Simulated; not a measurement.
# Cd3Pd: structure types compared, part 3 of 4

Aim: relax 2 candidate structures of Cd3Pd by the same steps and rank them by energy.

DFT PBE, scalar-relativistic, plane waves, PAW. The steps go on from the part before.

### 7 Relaxing cell and atoms (candidate B)

Input file input.yaml:

```yaml
crystal:
  lattice:
    - [5.3394311342, 0.0, 0.0]
    - [0.0, 5.3394311342, 0.0]
    - [0.0, 0.0, 5.3394311342]
  atoms:
    - { symbol: Cd, position: [0.0, 0.5, 0.25] }
    - { symbol: Cd, position: [0.0, 0.5, 0.75] }
    - { symbol: Cd, position: [0.25, 0.0, 0.5] }
    - { symbol: Cd, position: [0.75, 0.0, 0.5] }
    - { symbol: Cd, position: [0.5, 0.75, 0.0] }
    - { symbol: Cd, position: [0.5, 0.25, 0.0] }
    - { symbol: Pd, position: [0.0, 0.0, 0.0] }
    - { symbol: Pd, position: [0.5, 0.5, 0.5] }
basis:
  ecutwfc: 420
kpoints:
  mp_grid: { grid: [8, 8, 8] }
hamiltonian:
  xc: pbe
scf:
  occupations: { method: gaussian, width: 0.1 }
output:
  forces: true
  stress: true
  eigenvalues: true
relax:
  adjacent_minimum: "off"
  f_tol: 0.01
  max_steps: 80
  cell: { stress_tol: 0.05 }
```

Launch:

```
$ dft run input.yaml --threads 1 --pin off --max-ram 2560MiB --backend cpu --events-out ev --progress --plain --runs-dir out
```

The program printed:

```text
Warning: RAYON_NUM_THREADS=1 ignored (pool sized by the plan → 1); use --threads N
Engine: dft, x86_64-unknown-linux-gnu
Pseudopotentials: kind: paw
Pseudopotential: Cd, paw, valence charge 20, recommended cutoff 420 eV (normal), Cd.paw
Pseudopotential: Pd, paw, valence charge 18, recommended cutoff 420 eV (normal), Pd.paw
Functional definition: PBE
  parameter kappa = 0.804
  parameter beta = 0.06672455060314922
  exchange = pbe_x(kappa = kappa, mu = beta*pi^2/3)
  correlation = pbe_c(beta = beta)
Crystal: 8 atoms, lattice volume = 152.225 Å³
Basis set: ecut = 420 eV, 2945 PW (Γ), exchange–correlation on 72×72×72 points (8 copies of the dense FFT grid, shifted against one another)
Bands: 94, of which v1, the nominal top of the filled ones, is band 78 counted from 1 (77 counted from 0)
Symmetry: 48 space group operations
Space group: Pm-3n (ITA 223), of the structure as read, at distance tolerance 5.3e-5 Å
k-points: 35 of 512
Non-local potential: Cd, projectors of the file, l = 0: 3, l = 1: 2, l = 2: 2, l = 3: 1
Non-local potential: Pd, projectors of the file, l = 0: 2, l = 1: 2, l = 2: 2, l = 3: 1
PAW form: soft (Blöchl's): semilocal exchange-correlation on the pseudo side does not see the compensation charge
PAW one-centre angular grid: Cd, 590 points (default); XC on 64 Gauss nodes
PAW one-centre angular grid: Pd, 590 points (default); XC on 64 Gauss nodes
Initial density: superposition of atomic densities (neutral atoms: chi_scale 0, normalization atom), corrected by the library's trained network
Initial wavefunctions: pseudopotential atomic-orbital guess
Functional: x = pbe(κ = 0.804, μ = 0.2195149727645171), c = pbe(β = 0.06672455060314922)
SCF iter   1: F=—  HF=-63473.529179 eV  |F-HF|=—  |Δ(HF+E_count)|=         —  Δρ=2.65e-3  dr2=1.49e-2  ethr=1.77e-3  ⟨swp⟩=5.3  Hψ=11006  notcnv=0  defer=106
preconditioner: auto → Kerker (q_TF=auto, 2.739 Å⁻¹)  [metal: Δε(μ)=0.081 eV  Ē_g=12.306 eV  σ=0.100 eV  W_gap=0.43  n_scr=56 (ndim 8)  ℏωp=28.9 eV  f_vac=0.000  D(μ)=1.15/eV (n_scr^D=0)]
SCF iter   2: F=—  HF=-63473.529406 eV  |F-HF|=—  |Δ(HF+E_count)|=   2.27e-4  Δρ=1.47e-3  dr2=5.01e-3  ethr=9.57e-6  ⟨swp⟩=1.6  Hψ=4033  notcnv=0  defer=139
SCF iter   3: F=—  HF=-63473.528375 eV  |F-HF|=—  |Δ(HF+E_count)|=   1.03e-3  Δρ=3.76e-4  dr2=3.41e-4  ethr=3.21e-6  ⟨swp⟩=2.0  Hψ=3355  notcnv=0  defer=139
SCF iter   4: F=—  HF=-63473.528331 eV  |F-HF|=—  |Δ(HF+E_count)|=   4.32e-5  Δρ=1.18e-4  dr2=1.74e-5  ethr=2.18e-7  ⟨swp⟩=2.3  Hψ=4391  notcnv=0  defer=139
SCF iter   5: F=—  HF=-63473.528188 eV  |F-HF|=—  |Δ(HF+E_count)|=   1.44e-4  Δρ=2.59e-5  dr2=7.44e-7  ethr=1.11e-8  ⟨swp⟩=2.0  Hψ=4559  notcnv=0  defer=139
SCF iter   6: F=-63473.528188 eV  HF=-63473.528188 eV  |F-HF|=3.63e-8  |Δ(HF+E_count)|=   1.46e-7  Δρ=8.55e-6  dr2=6.83e-8  ethr=6.41e-11  ⟨swp⟩=8.8  Hψ=14843  notcnv=0
SCF 1 converged in 6 iterations: F = -63473.528188 eV  dr2 = 6.83e-8
relax step   1: F+E_penalty+E_count = -63473.52818762 eV  Δ(F+E_penalty+E_count) = +0.000e0 eV  max|allowed force component| = 9.541e-18 eV/Å  Δτ_max = 0.0000 Å  P = +3.401 GPa  Ω = 152.225 Å³  (6 SCF iters, dr2 threshold 1.00e-7 eV, accepted)
Crystal: 8 atoms, lattice volume = 165.537 Å³
Basis set: ecut = 420 eV, 3239 PW (Γ), exchange–correlation on 72×72×72 points (8 copies of the dense FFT grid, shifted against one another)
Initial density: handed on by an earlier stage of this run
Initial wavefunctions: those handed on with the density
iter 1 solved again at ethr=2.54e-4 eV; its pass at ethr=3.10e-3 eV (dr2=3.96e-1 eV) is discarded
SCF iter   1: F=—  HF=-63473.598814 eV  |F-HF|=—  |Δ(HF+E_count)|=         —  Δρ=1.16e-2  dr2=4.04e-1  ethr=2.54e-4  ⟨swp⟩=1.9  Hψ=13788  notcnv=0
preconditioner: auto → Kerker (q_TF=auto, 2.701 Å⁻¹)  [metal: Δε(μ)=0.049 eV  Ē_g=11.784 eV  σ=0.100 eV  W_gap=0.27  n_scr=56 (ndim 8)  ℏωp=27.7 eV  f_vac=0.000  D(μ)=1.34/eV (n_scr^D=6)]
SCF iter   2: F=—  HF=-63473.546435 eV  |F-HF|=—  |Δ(HF+E_count)|=   5.24e-2  Δρ=5.48e-3  dr2=1.07e-1  ethr=2.54e-4  ⟨swp⟩=1.4  Hψ=3319  notcnv=0
SCF iter   3: F=—  HF=-63473.528409 eV  |F-HF|=—  |Δ(HF+E_count)|=   1.80e-2  Δρ=1.26e-3  dr2=5.18e-3  ethr=6.86e-5  ⟨swp⟩=2.0  Hψ=3574  notcnv=0
SCF iter   4: F=—  HF=-63473.527512 eV  |F-HF|=—  |Δ(HF+E_count)|=   8.98e-4  Δρ=2.90e-4  dr2=2.63e-4  ethr=3.32e-6  ⟨swp⟩=1.6  Hψ=3848  notcnv=0
SCF iter   5: F=—  HF=-63473.527550 eV  |F-HF|=—  |Δ(HF+E_count)|=   3.88e-5  Δρ=9.79e-5  dr2=1.38e-5  ethr=1.69e-7  ⟨swp⟩=2.0  Hψ=3562  notcnv=0
SCF iter   6: F=—  HF=-63473.527551 eV  |F-HF|=—  |Δ(HF+E_count)|=   7.72e-7  Δρ=3.66e-5  dr2=1.68e-6  ethr=8.87e-9  ⟨swp⟩=2.1  Hψ=5031  notcnv=0
SCF iter   7: F=-63473.527551 eV  HF=-63473.527551 eV  |F-HF|=4.86e-8  |Δ(HF+E_count)|=   2.12e-7  Δρ=8.26e-6  dr2=6.43e-8  ethr=5.13e-10  ⟨swp⟩=7.5  Hψ=13112  notcnv=0
SCF 2 converged in 7 iterations: F = -63473.527551 eV  dr2 = 6.43e-8
relax step   2: F+E_penalty+E_count = -63473.52755104 eV  Δ(F+E_penalty+E_count) = +6.366e-4 eV  max|allowed force component| = 5.349e-17 eV/Å  Δτ_max = 0.0000 Å  P = -2.702 GPa  Ω = 165.537 Å³  energy of the carried Pulay correction = -5.492e-3 eV  (7 SCF iters, dr2 threshold 8.00e-7 eV, accepted)
Crystal: 8 atoms, lattice volume = 159.367 Å³
Basis set: ecut = 420 eV, 3119 PW (Γ), exchange–correlation on 72×72×72 points (8 copies of the dense FFT grid, shifted against one another)
iter 1 solved again at ethr=5.43e-5 eV; its pass at ethr=3.10e-3 eV (dr2=8.47e-2 eV) is discarded
SCF iter   1: F=—  HF=-63473.604068 eV  |F-HF|=—  |Δ(HF+E_count)|=         —  Δρ=5.51e-3  dr2=8.57e-2  ethr=5.43e-5  ⟨swp⟩=2.1  Hψ=12807  notcnv=0
preconditioner: auto → Kerker (q_TF=auto, 2.719 Å⁻¹)  [metal: Δε(μ)=0.039 eV  Ē_g=11.966 eV  σ=0.100 eV  W_gap=0.21  n_scr=56 (ndim 8)  ℏωp=28.2 eV  f_vac=0.000  D(μ)=1.63/eV (n_scr^D=6)]
SCF iter   2: F=—  HF=-63473.594030 eV  |F-HF|=—  |Δ(HF+E_count)|=   1.00e-2  Δρ=2.61e-3  dr2=2.28e-2  ethr=5.43e-5  ⟨swp⟩=1.2  Hψ=3300  notcnv=0
SCF iter   3: F=—  HF=-63473.590310 eV  |F-HF|=—  |Δ(HF+E_count)|=   3.72e-3  Δρ=6.17e-4  dr2=1.48e-3  ethr=1.46e-5  ⟨swp⟩=1.9  Hψ=3446  notcnv=0
SCF iter   4: F=—  HF=-63473.590048 eV  |F-HF|=—  |Δ(HF+E_count)|=   2.62e-4  Δρ=1.45e-4  dr2=4.03e-5  ethr=9.52e-7  ⟨swp⟩=2.0  Hψ=3773  notcnv=0
SCF iter   5: F=—  HF=-63473.589971 eV  |F-HF|=—  |Δ(HF+E_count)|=   7.72e-5  Δρ=3.50e-5  dr2=2.43e-6  ethr=2.59e-8  ⟨swp⟩=2.0  Hψ=3859  notcnv=0
SCF iter   6: F=-63473.589971 eV  HF=-63473.589971 eV  |F-HF|=6.57e-8  |Δ(HF+E_count)|=   1.92e-7  Δρ=1.10e-5  dr2=1.49e-7  ethr=5.13e-10  ⟨swp⟩=5.8  Hψ=11891  notcnv=0
SCF 3 converged in 6 iterations: F = -63473.589971 eV  dr2 = 1.49e-7
relax step   3: F+E_penalty+E_count = -63473.58997078 eV  Δ(F+E_penalty+E_count) = -6.242e-2 eV  max|allowed force component| = 2.360e-17 eV/Å  Δτ_max = 0.0000 Å  P = -0.304 GPa  Ω = 159.367 Å³  energy of the carried Pulay correction = -3.005e-3 eV  (6 SCF iters, dr2 threshold 8.00e-7 eV, accepted)
Crystal: 8 atoms, lattice volume = 158.706 Å³
Basis set: ecut = 420 eV, 3071 PW (Γ), exchange–correlation on 72×72×72 points (8 copies of the dense FFT grid, shifted against one another)
iter 1 solved again at ethr=5.68e-7 eV; its pass at ethr=3.10e-3 eV (dr2=8.87e-4 eV) is discarded
SCF iter   1: F=—  HF=-63473.591128 eV  |F-HF|=—  |Δ(HF+E_count)|=         —  Δρ=5.87e-4  dr2=9.70e-4  ethr=5.68e-7  ⟨swp⟩=2.3  Hψ=12171  notcnv=0
preconditioner: auto → Kerker (q_TF=auto, 2.720 Å⁻¹)  [metal: Δε(μ)=0.052 eV  Ē_g=12.012 eV  σ=0.100 eV  W_gap=0.28  n_scr=56 (ndim 8)  ℏωp=28.3 eV  f_vac=0.000  D(μ)=1.41/eV (n_scr^D=6)]
SCF iter   2: F=—  HF=-63473.591010 eV  |F-HF|=—  |Δ(HF+E_count)|=   1.17e-4  Δρ=2.71e-4  dr2=2.47e-4  ethr=5.68e-7  ⟨swp⟩=1.6  Hψ=3333  notcnv=0
SCF iter   3: F=—  HF=-63473.590947 eV  |F-HF|=—  |Δ(HF+E_count)|=   6.32e-5  Δρ=7.04e-5  dr2=1.98e-5  ethr=1.58e-7  ⟨swp⟩=1.7  Hψ=3350  notcnv=0
SCF iter   4: F=—  HF=-63473.590888 eV  |F-HF|=—  |Δ(HF+E_count)|=   5.94e-5  Δρ=1.90e-5  dr2=6.34e-7  ethr=1.27e-8  ⟨swp⟩=2.0  Hψ=3657  notcnv=0
iter 5 did not close the SCF: its close was put off for the readings that it lacked (scf_convergence_deferred on its scf_iter line)
SCF iter   5: F=-63473.590887 eV  HF=-63473.590887 eV  |F-HF|=9.15e-9  |Δ(HF+E_count)|=   1.07e-7  Δρ=5.42e-6  dr2=3.80e-8  ethr=4.06e-10  ⟨swp⟩=2.9  Hψ=5817  notcnv=0
SCF iter   6: F=-63473.590887 eV  HF=-63473.590887 eV  |F-HF|=3.00e-9  |Δ(HF+E_count)|=  7.06e-10  Δρ=2.02e-6  dr2=5.17e-9  ethr=2.43e-11  ⟨swp⟩=1.9  Hψ=9120  notcnv=0
SCF 4 converged in 6 iterations: F = -63473.590887 eV  dr2 = 5.17e-9
relax step   4: F+E_penalty+E_count = -63473.59088747 eV  Δ(F+E_penalty+E_count) = -9.167e-4 eV  max|allowed force component| = 3.730e-17 eV/Å  Δτ_max = 0.0000 Å  P = -0.007 GPa  Ω = 158.706 Å³  energy of the carried Pulay correction = -2.733e-3 eV  (6 SCF iters, dr2 threshold 2.31e-7 eV, accepted)
Basis set: ecut = 420 eV, 3071 PW (Γ), exchange–correlation on 80×80×80 points (8 copies of the dense FFT grid, shifted against one another)
Initial wavefunctions: pseudopotential atomic-orbital guess (no wavefunctions were taken with the density)
iter 1 solved again at ethr=1.57e-8 eV; its pass at ethr=3.10e-3 eV (dr2=2.45e-5 eV) is discarded
SCF iter   1: F=—  HF=-63473.593086 eV  |F-HF|=—  |Δ(HF+E_count)|=         —  Δρ=1.80e-4  dr2=4.16e-6  ethr=1.57e-8  ⟨swp⟩=3.5  Hψ=19358  notcnv=0
preconditioner: auto → Kerker (q_TF=auto, 2.720 Å⁻¹)  [metal: Δε(μ)=0.055 eV  Ē_g=12.014 eV  σ=0.100 eV  W_gap=0.29  n_scr=56 (ndim 8)  ℏωp=28.3 eV  f_vac=0.000  D(μ)=1.38/eV (n_scr^D=6)]
SCF iter   2: F=—  HF=-63473.593340 eV  |F-HF|=—  |Δ(HF+E_count)|=   2.53e-4  Δρ=9.02e-5  dr2=1.04e-6  ethr=2.67e-9  ⟨swp⟩=2.2  Hψ=5364  notcnv=0
SCF iter   3: F=—  HF=-63473.593376 eV  |F-HF|=—  |Δ(HF+E_count)|=   3.63e-5  Δρ=1.71e-5  dr2=7.87e-8  ethr=6.68e-10  ⟨swp⟩=3.0  Hψ=6078  notcnv=0
SCF iter   4: F=—  HF=-63473.593377 eV  |F-HF|=—  |Δ(HF+E_count)|=   9.65e-7  Δρ=1.38e-6  dr2=1.38e-9  ethr=5.05e-11  ⟨swp⟩=2.0  Hψ=4877  notcnv=0
iter 5 did not close the SCF: its close was put off for the readings that it lacked (scf_convergence_deferred on its scf_iter line)
SCF iter   5: F=-63473.593377 eV  HF=-63473.593377 eV  |F-HF|=2.91e-11  |Δ(HF+E_count)|=   6.26e-9  Δρ=2.27e-7  dr2=7.74e-11  ethr=1.00e-12  ⟨swp⟩=2.6  Hψ=5720  notcnv=0
SCF iter   6: F=-63473.593377 eV  HF=-63473.593377 eV  |F-HF|=1.46e-11  |Δ(HF+E_count)|=    0.00e0  Δρ=7.91e-8  dr2=1.85e-11  ethr=1.00e-12  ⟨swp⟩=2.5  Hψ=9518  notcnv=0
SCF 5 converged in 6 iterations: F = -63473.593377 eV  dr2 = 1.85e-11
relax step   5: F+E_penalty+E_count = -63473.59337685 eV  Δ(F+E_penalty+E_count) = -2.489e-3 eV  max|allowed force component| = 3.455e-17 eV/Å  Δτ_max = 0.0000 Å  P = -0.022 GPa  Ω = 158.706 Å³  stress off target by 2.17e-2 GPa  SCF on the basis re-selected at this cell (its energy is not comparable with the rows above)  (6 SCF iters)
basis re-selected at this cell: Δ(F+E_penalty+E_count) = -2.489e-3 eV, ΔP = -0.015 GPa vs the last step (what re-selecting the basis moved, of the pressure what is left beyond the Pulay correction that the steps carried, after the strain that the cell walked since its last selection, with what the two solves' SCF thresholds leave and, on support functions, any second-order correction that the steps lacked; it is no measure of the basis error at this ecutwfc). The dense FFT grid was sized anew with the basis: this SCF ran on 40×40×40 points, the steps before it on 36×36×36, so part of this shift can come from that change (see relax.cell in the input reference). This SCF's stress stands 2.17e-2 GPa from its target on what of the cell is left free (relax.cell.stress_tol is 5.00e-2 GPa) and its largest allowed force component is 3.45e-17 eV/Å (relax.f_tol is 1.00e-2 eV/Å): within both
SCF converged after 6 iterations
Free energy (F): -63473.593377 eV
Harris-Foulkes:  -63473.593377 eV  (|F-HF|=1.46e-11)
Internal energy: -63473.586465 eV  (E = F + TS)
E sigma→0 (E₀):  -63473.589921 eV
Entropy (-TS):   -0.006912 eV (-0.864 meV/atom)
Fermi energy:    15.447791 eV
--- Per-component energies (eV) ---
  E_band       = -2669.929888
  E_kinetic    = 4058.291123
  E_local      = -21145.632483  (includes V_loc(G=0)·N_el)
  E_nonlocal   = 629.319997
  E_hartree    = 9718.103628
  E_xc         = -1400.410565
  E_vxc        = -1756.661676  (∫ρ·V_xc dr)
  E_paw        = -31994.848991  (= ΣΔE_a)
  E_vpaw       = -3891.454367  (= ΣTr[D̂ρ^β])
  E_aug_tail   = 0.000498  (compensation charges beyond the density's cutoff)
  E_ewald      = -23338.409672
  E_smearing   = -0.006912  (= −TS)
  E_closure    = 0.000000  (closes the sum)
  Σ components = -63473.593377   (vs F -63473.593377, Δ=0.00e0)
--- Forces (eV/Å), atoms counted from 1 ---
  atom   1  Cd    -0.00000000    -0.00000000    -0.00000000
  atom   2  Cd     0.00000000     0.00000000     0.00000000
  atom   3  Cd     0.00000000    -0.00000000     0.00000000
  atom   4  Cd    -0.00000000     0.00000000    -0.00000000
  atom   5  Cd     0.00000000     0.00000000    -0.00000000
  atom   6  Cd    -0.00000000    -0.00000000     0.00000000
  atom   7  Pd     0.00000000    -0.00000000     0.00000000
  atom   8  Pd    -0.00000000    -0.00000000     0.00000000
  max |Σ_I F_I| component: 3.12e-17 eV/Å
--- Stress (GPa, compression-positive) ---
       -0.021745      -0.000000      -0.000000
       -0.000000      -0.021745       0.000000
       -0.000000       0.000000      -0.021745
  P = ⅓ Tr σ = -0.0217 GPa (-0.217 kbar)
--- Band table (eV; the first three rows and the last of 35) ---
  k-point 0: bands = ["-87.3586", "-87.3576", "-87.3576", "-87.3490", "-87.3490", "-87.3490", "-68.4703", "-68.4703", "-48.5107", "-48.5107", "-48.5062", "-48.3935", "-48.3935", "-48.3935", "-48.3932", "-48.3932", "-48.3932", "-48.3827", "-48.3827", "-48.3827", "-48.3797", "-48.3797", "-48.3797", "-48.3768", "-48.3768", "-48.3768", "-34.2223", "-34.2223", "-34.2223", "-34.2222", "-34.2222", "-34.2222", "5.5235", "5.5242", "5.5242", "5.9354", "5.9354", "5.9354", "6.3249", "6.3249", "6.3249", "6.4168", "6.4992", "6.6485", "6.6485", "6.6485", "6.6533", "6.6533", "7.0014", "7.0014", "7.0014", "7.0977", "7.1778", "7.1778", "7.2700", "7.2700", "7.2700", "7.2757", "7.2757", "7.2757", "7.4858", "7.4858", "7.4858", "11.1867", "11.1867", "12.9297", "12.9297", "12.9297", "12.9545", "12.9545", "13.2169", "13.2169", "13.2169", "13.3283", "13.3283", "13.3283", "14.6343", "15.3119", "15.3119", "18.3864", "18.3864", "19.0690", "19.0690", "19.0690", "19.6593", "19.6593", "19.6593", "20.7139", "20.7139", "20.7139", "21.0002", "23.3066", "24.2931", "24.2931"]
  k-point 1: bands = ["-87.3584", "-87.3576", "-87.3573", "-87.3493", "-87.3490", "-87.3490", "-68.4703", "-68.4703", "-48.5106", "-48.5089", "-48.5037", "-48.3976", "-48.3933", "-48.3933", "-48.3932", "-48.3932", "-48.3931", "-48.3832", "-48.3829", "-48.3829", "-48.3796", "-48.3795", "-48.3795", "-48.3770", "-48.3770", "-48.3769", "-34.2223", "-34.2223", "-34.2223", "-34.2222", "-34.2222", "-34.2222", "5.5247", "5.5251", "5.5995", "5.9271", "5.9546", "5.9546", "6.2839", "6.3401", "6.3401", "6.4290", "6.5333", "6.6354", "6.6354", "6.6470", "6.6584", "6.6727", "6.9895", "6.9985", "6.9985", "7.1515", "7.1608", "7.1848", "7.2143", "7.2143", "7.2716", "7.2716", "7.2822", "7.2926", "7.4157", "7.5162", "7.5162", "10.9656", "11.2410", "12.8630", "12.8661", "12.8661", "12.9265", "12.9451", "12.9944", "13.0497", "13.0497", "13.2099", "13.6681", "13.6681", "14.8732", "15.3216", "15.9272", "17.5433", "17.7675", "18.6417", "18.6417", "19.4137", "19.4137", "19.7708", "20.1560", "20.7792", "21.5843", "21.5843", "21.7084", "22.9199", "23.7216", "23.7216"]
  k-point 2: bands = ["-87.3582", "-87.3577", "-87.3565", "-87.3503", "-87.3490", "-87.3490", "-68.4703", "-68.4703", "-48.5103", "-48.5084", "-48.4920", "-48.4102", "-48.3931", "-48.3931", "-48.3929", "-48.3929", "-48.3919", "-48.3843", "-48.3832", "-48.3832", "-48.3793", "-48.3793", "-48.3793", "-48.3774", "-48.3774", "-48.3772", "-34.2224", "-34.2223", "-34.2223", "-34.2222", "-34.2222", "-34.2222", "5.5259", "5.5278", "5.8143", "5.9200", "6.0025", "6.0025", "6.1903", "6.3875", "6.3875", "6.4638", "6.6046", "6.6046", "6.6107", "6.6384", "6.6748", "6.7014", "6.9554", "6.9854", "6.9854", "7.0872", "7.0872", "7.1062", "7.1262", "7.2164", "7.2708", "7.2708", "7.3038", "7.3165", "7.4560", "7.5661", "7.5661", "10.2684", "11.3984", "12.5829", "12.7191", "12.7191", "12.8108", "12.9869", "12.9999", "12.9999", "13.0926", "13.1885", "14.1878", "14.1878", "14.8987", "15.3466", "16.6887", "16.7768", "17.4600", "17.6199", "17.6199", "19.6759", "19.6759", "19.9593", "20.9771", "21.5050", "22.3816", "22.7219", "22.7219", "22.9468", "22.9468", "23.1101"]
  k-point 34: bands = ["-87.3534", "-87.3534", "-87.3534", "-87.3534", "-87.3534", "-87.3534", "-68.4703", "-68.4703", "-48.4514", "-48.4514", "-48.4514", "-48.4514", "-48.4514", "-48.4514", "-48.3891", "-48.3891", "-48.3831", "-48.3831", "-48.3831", "-48.3831", "-48.3831", "-48.3831", "-48.3803", "-48.3803", "-48.3803", "-48.3803", "-34.2223", "-34.2223", "-34.2223", "-34.2223", "-34.2223", "-34.2223", "6.4207", "6.4207", "6.4207", "6.4207", "6.4207", "6.4207", "6.4692", "6.4692", "6.4692", "6.4692", "6.4692", "6.4692", "6.5916", "6.5916", "6.5916", "6.5916", "6.6649", "6.6649", "6.7956", "6.7956", "6.7956", "6.7956", "6.7956", "6.7956", "7.0407", "7.0407", "7.0407", "7.0407", "7.0407", "7.0407", "11.1019", "11.1019", "11.1019", "11.1019", "11.1019", "11.1019", "12.7246", "12.7246", "13.2023", "13.2023", "13.2023", "13.2023", "13.7903", "13.7903", "13.7903", "13.7903", "13.7903", "13.7903", "22.5116", "22.5116", "22.5116", "22.5116", "22.5116", "22.5116", "23.6515", "23.6515", "23.6515", "23.6515", "23.6515", "23.6515", "24.0655", "24.0655"]
--- Relaxed structure (4 steps of the walk, 4 accepted, 1 SCFs on fresh bases) ---
  F+E_penalty+E_count = -63473.59337685 eV   max|allowed force component| = 3.455e-17 eV/Å   (the final SCF, on the basis selected at the relaxed cell)
  cell:  # Å, volume = 158.7060 Å³
    - [5.414160198048958, 1.3240768367662246e-33, 4.012354050806742e-34]
    - [1.3240768367662246e-33, 5.414160198048958, 1.2839532962581572e-34]
    - [9.148167235839369e-34, 1.2839532962581572e-34, 5.414160198048958]
  atoms:
    - { symbol: Cd, position: [-3.962762658230515e-34, 0.49999999999999994, 0.24999999999999997] }
    - { symbol: Cd, position: [-4.052937524053361e-34, 0.49999999999999994, 0.75] }
    - { symbol: Cd, position: [0.24999999999999997, -2.0759005569634236e-34, 0.49999999999999994] }
    - { symbol: Cd, position: [0.75, -1.835434248102502e-34, 0.49999999999999994] }
    - { symbol: Cd, position: [0.49999999999999994, 0.75, -3.121365407597038e-34] }
    - { symbol: Cd, position: [0.49999999999999994, 0.24999999999999997, 2.747515443039825e-34] }
    - { symbol: Pd, position: [-1.7459638734188973e-34, 8.829622278486926e-36, -6.56585741772594e-35] }
    - { symbol: Pd, position: [0.49999999999999994, 0.49999999999999994, 0.49999999999999994] }
```

Run time: 73 s. Hardware: 1 thread of Intel Xeon 6975P-C (Granite Rapids), shared host; peak memory 0.7 GiB.

The steps of the relaxation:

```
step  E - E(step 1) (eV/cell)  largest force component (eV/Å)  pressure (GPa)  volume (Å³)
   1                   0.0000                          0.0000            3.40       152.22
   2                   0.0006                          0.0000           -2.70       165.54
   3                  -0.0618                          0.0000           -0.30       159.37
   4                  -0.0627                          0.0000           -0.01       158.71
   5                  -0.0652                          0.0000           -0.02       158.71
```

Step 1 is the start. Step 5 repeats the geometry before it on a plane-wave basis chosen anew for that cell, so its energy need not be comparable with the rows above.

|  | before | after | change |
| --- | --- | --- | --- |
| a (Å) | 5.339 | 5.414 | +1.4 % |
| b (Å) | 5.339 | 5.414 | +1.4 % |
| c (Å) | 5.339 | 5.414 | +1.4 % |
| volume (Å³/atom) | 19.03 | 19.84 | +4.3 % |
| shortest distance (Å) | 2.670 | 2.707 | +1.4 % |
| space group (0.01 Å) | Pm-3n | Pm-3n | same |

Forces and stress were held to the start's 48 operations: a distortion of lower symmetry was not tested.

(Part 3 of 4 ends here.)
